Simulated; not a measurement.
What does this script print? It uses the program's Python interface.

Script `x2c_asna.py`:
```python
"""AsNa with and without the spin-free two-component Hamiltonian."""

import dft as az
from ase import Atoms
import numpy as np


def main() -> None:
    atoms = Atoms(["Na", "As"], positions=[
        (0.0, 0.0, 0.0),
        (0.0, 0.0, 2.75),
    ])
    molecule = az.Crystal.molecule_from_ase(atoms)

    calculation = molecule.calculation()
    calculation = calculation.functional("hf")
    calculation = calculation.spin("collinear", total=2)
    calculation = calculation.forces()
    # a set contracted for a scalar-relativistic Hamiltonian goes with the relativistic run
    sets = {"none": "cc-pVTZ", "scalar": "cc-pVTZ-DK"}
    found = {kind: calculation.basis(gaussian=basis).pseudopotentials(relativity=kind).run(threads=1, pin="off").report for kind, basis in sets.items()}
    for kind, each in found.items():
        dipole = 4.803205 * np.linalg.norm(each["charge_distribution"]["dipole_moment_e_ang"])
        print(f"{kind:7s} E = {each['free_energy_ev']:.4f} eV  dipole {dipole:.3f} D  largest force {np.abs(each['forces_ev_ang']).max():.4f} eV/A")
    print(f"relativity lowers the total energy by {found['none']['free_energy_ev'] - found['scalar']['free_energy_ev']:.3f} eV")


if __name__ == "__main__":
    main()
```

```console
$ python x2c_asna.py
none    E = -65201.3365 eV  dipole 7.934 D  largest force 0.1560 eV/A
scalar  E = -65881.6155 eV  dipole 7.654 D  largest force 0.1556 eV/A
relativity lowers the total energy by 680.279 eV
```

The total moves by -680.3 eV, nearly all in the cores, and the dipole from 7.93 to 7.65 D.

Notes:
- Total energies depend on the basis set; only differences at equal settings carry meaning.
- The geometry is a force-field or estimated start, not a minimum of this method. The basis set changes with the Hamiltonian (a set recontracted for scalar relativity), and most of the change in the total lies in the cores.
- The species is open-shell (spin multiplicity 3).
- The spin state was assumed, and another may lie lower.
- Run time: 4.1 s on 1 thread of Intel(R) Xeon(R) 6975P-C (Granite Rapids) (shared host), peak memory 0.23 GiB.

(Lines on the test bed's own set-up are left out of the output.)
